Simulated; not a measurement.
# PrWCl2: what a guessed cell relaxes into, part 2 of 2

Where does this trial cell of PrWCl2 go when cell and atoms are let free?

DFT PBE, scalar-relativistic, plane waves, PAW; 4f electrons in the core of a trivalent norm-conserving potential.

### Step 4. Full relaxation

The end of the coarse run is made exact in the group found at a tolerance of 0.06 Å and reduced to its primitive cell. 

input.yaml reads:

```yaml
crystal:
  lattice:
    - [4.7502393192, 0.0, 0.0]
    - [-2.3751196596, 4.1138279245, 0.0]
    - [0.0, 0.0, 5.3933339397]
  atoms:
    - { symbol: Pr, position: [0.0, 0.0, 0.0] }
    - { symbol: W, position: [0.0, 0.0, 0.5] }
    - { symbol: Cl, position: [0.3333333333, 0.6666666667, 0.5] }
    - { symbol: Cl, position: [0.6666666667, 0.3333333333, 0.5] }
basis:
  ecutwfc: 660
kpoints:
  mp_grid: { grid: [12, 12, 10] }
hamiltonian:
  xc: pbe
  pseudopotentials:
    kind: paw
    paw: { Pr: "pseudopotentials/pbe/nc/lanthanide_3plus/Pr.nc.paw" }
scf:
  occupations: { method: gaussian, width: 0.1 }
output:
  forces: true
  stress: true
  eigenvalues: true
  write_density: true
  write_potential: true
  elf: true
  volumetric_format: npy
relax:
  adjacent_minimum: "off"
  f_tol: 0.01
  max_steps: 80
  cell: { stress_tol: 0.05 }
```

The run is started by

```sh
dft run input.yaml --threads 1 --pin off --max-ram 2560MiB --backend cpu --events-out ev --progress --plain --runs-dir out
```

Log, cut to the lines that bear on the results:

```text
Warning: RAYON_NUM_THREADS=1 ignored (pool sized by the plan → 1); use --threads N
Pr: read from a norm-conserving record beside PAW files; such a site has no one-centre terms, and under a hybrid no exact exchange with its core (scaled_semilocal), whatever hamiltonian.pseudopotentials.frozen_core_exchange says
[...]
Pseudopotentials: kind: paw
Pseudopotential: Pr, nc, valence charge 11, recommended cutoff 653.07327 eV (normal), <dir>
Pseudopotential: W, paw, valence charge 14, recommended cutoff 420 eV (normal), W.paw
Pseudopotential: Cl, paw, valence charge 7, recommended cutoff 420 eV (normal), Cl.paw
Functional definition: PBE
[...]
Crystal: 4 atoms, lattice volume = 105.395 Å³
Basis set: ecut = 660 eV, 4055 PW (Γ), exchange–correlation on 80×80×96 points (8 copies of the dense FFT grid, shifted against one another)
[...]
--- Stress (GPa, compression-positive) ---
       -0.014981       0.000000       0.000000
        0.000000      -0.014981       0.000000
        0.000000       0.000000      -0.005453
  P = ⅓ Tr σ = -0.0118 GPa (-0.118 kbar)
--- Band table (eV; the first three rows and the last of 114) ---
[... band rows left out ...]
[...]
--- Relaxed structure (4 steps of the walk, 4 accepted, 1 SCFs on fresh bases) ---
  F+E_penalty+E_count = -13543.85819263 eV   max|allowed force component| = 3.701e-17 eV/Å   (the final SCF, on the basis selected at the relaxed cell)
  cell:  # Å, volume = 105.3102 Å³
    - [4.697726619429731, 0.0, 0.0]
    - [-2.3488633097148655, 4.068350592460539, 0.0]
    - [0.0, 0.0, 5.510163700558097]
  atoms:
    - { symbol: Pr, position: [-1.0594748317477668e-34, -2.8284670532927007e-34, 0.0] }
    - { symbol: W, position: [2.2084919869480215e-34, 5.8520007999158895e-36, 0.5000000000000001] }
    - { symbol: Cl, position: [0.33333333333333337, 0.6666666666666669, 0.5000000000000001] }
    - { symbol: Cl, position: [0.6666666666666667, 0.33333333333333337, 0.5000000000000001] }
```

Run time: 4.5 min. Hardware: 1 thread of Intel Xeon at 2.50GHz (Skylake/Cascade Lake), shared host; peak memory 0.74 GiB.

Relaxation path:

```
step  E - E(step 1) (eV/cell)  largest force component (eV/Å)  pressure (GPa)  volume (Å³)
   1                   0.0000                          0.0000            0.15       105.39
   2                  -0.0157                          0.0000           -0.25       105.92
   3                  -0.0169                          0.0000            0.41       104.44
   4                  -0.0181                          0.0000           -0.01       105.31
   5                  -0.0181                          0.0000           -0.01       105.31
```

Step 1 is the start. Step 5 repeats the geometry before it on a plane-wave basis chosen anew for that cell, so its energy need not be comparable with the rows above.

|  | before | after | change |
| --- | --- | --- | --- |
| a (Å) | 4.750 | 4.698 | -1.1 % |
| b (Å) | 4.750 | 4.698 | -1.1 % |
| c (Å) | 5.393 | 5.510 | +2.2 % |
| volume (Å³/atom) | 26.35 | 26.33 | -0.1 % |
| shortest distance (Å) | 2.697 | 2.712 | +0.6 % |
| space group (0.01 Å) | P6/mmm | P6/mmm | same |

The run keeps the 24 symmetry operations of the start, so it could not have lowered the symmetry.

Density in a lattice plane of the grid's cell (edges 4.70 and 4.70 Å, at 0.500 of the third edge), which holds W and Cl.

Ten even steps from ' ' (0.02 e/Å³) to '@' (5.28 e/Å³):
```
%%@@##==..                            ..==%%@@%%
%%##==..            ......            ::++%%@@@@
==::..        ....::::::....          ..--++****
..        ....::::------::....        ..::::::::
        ....::--::::::--::....                  
        ..::--::    ::--::..                    
      ..::--::    ..::::..                      
      ..::--::....::::....                      
      ..::--------::....        ............    
      ..::::::::::..          ..::::::::::..    
      ............        ....::--------::..    
                        ....::::....::--::..    
                        ..::::..    ::--::..    
                      ..::--::    ::--::..      
                    ....::--::::::--::....      
..::::::::..        ....::------::::....        
==****++--..          ....::::::....        ..::
%%@@@@%%++::            ......            ..==##
%%%%@@%%==..                            ..==##@@
**%%@@##--..                          ..--##@@%%
```
Columns run along the first of these edges and rows up along the second, over one cell in 24 and 20 even steps from the bottom left corner. Atoms in the plane (fractional): W at (0.00, 0.00), Cl at (0.33, 0.67), Cl at (0.67, 0.33).

ELF in the same plane.

Ten even steps from '0' (0.00) to '9' (0.88):
```
257631122333333211137752
676311356777776421147766
642125789989998621136777
211258999889999621123444
012589997679998521011111
114799863479997311111111
125899743589974112344321
126898756788731246788742
126899889986312579999852
126899999862126899999862
125899997521368998899862
124788764213788765789862
112344321147998534799852
111111111379997436899741
011111012589997679998521
244432112699998899985211
677763112689998998752124
666774112467777765311367
225773111233333322113675
016852011111111111025861
```
Columns run along the first of these edges and rows up along the second, over one cell in 24 and 20 even steps from the bottom left corner. Atoms in the plane (fractional): W at (0.00, 0.00), Cl at (0.33, 0.67), Cl at (0.67, 0.33).

Both are smooth fields of the valence electrons: close to the nuclei they are not physical.

The highest ELF values outside the cores: 0.89 beside Cl, off the lines to its neighbours, 0.8 Å from Cl; 0.88 in the shell around Cl, 0.7 Å from Cl.

### Step 5. Summary of results

What follows sums up all 2 parts. Changes of volume or cell count from the first structure of part 1.

```
                                                              quantity                                                                       value
                                symmetry at the end (tolerance 0.05 Å)                                                space group P6/mmm (No. 191)
                                                     conventional cell  a = 4.698 Å, b = 4.698 Å, c = 5.510 Å, α = 90.00°, β = 90.00°, γ = 120.00°
                                                                volume                                                               26.33 Å³/atom
energy over the elements (uncorrected; H, N, O, F and Cl as molecules)                                                               +0.61 eV/atom
                                                       gap on the mesh                                                                none (metal)
```

In words: The space group P6/mmm (No. 191) is kept, and the volume per atom shrinks by 16.7 % from the first guess. With a positive formation energy it can't be a ground state. No finished test with a distortion of lower symmetry is shown, so the end may be a saddle point. The runs treat Pr, W without spin-orbit coupling. Some metallic runs here have no spin polarisation while others do; where cell and settings agree, the difference is what magnetism gains. The lanthanide's 4f electrons sit in the core of its potential, so it is trivalent by construction and shows no f bands or moments. Other magnetic orders were not searched.

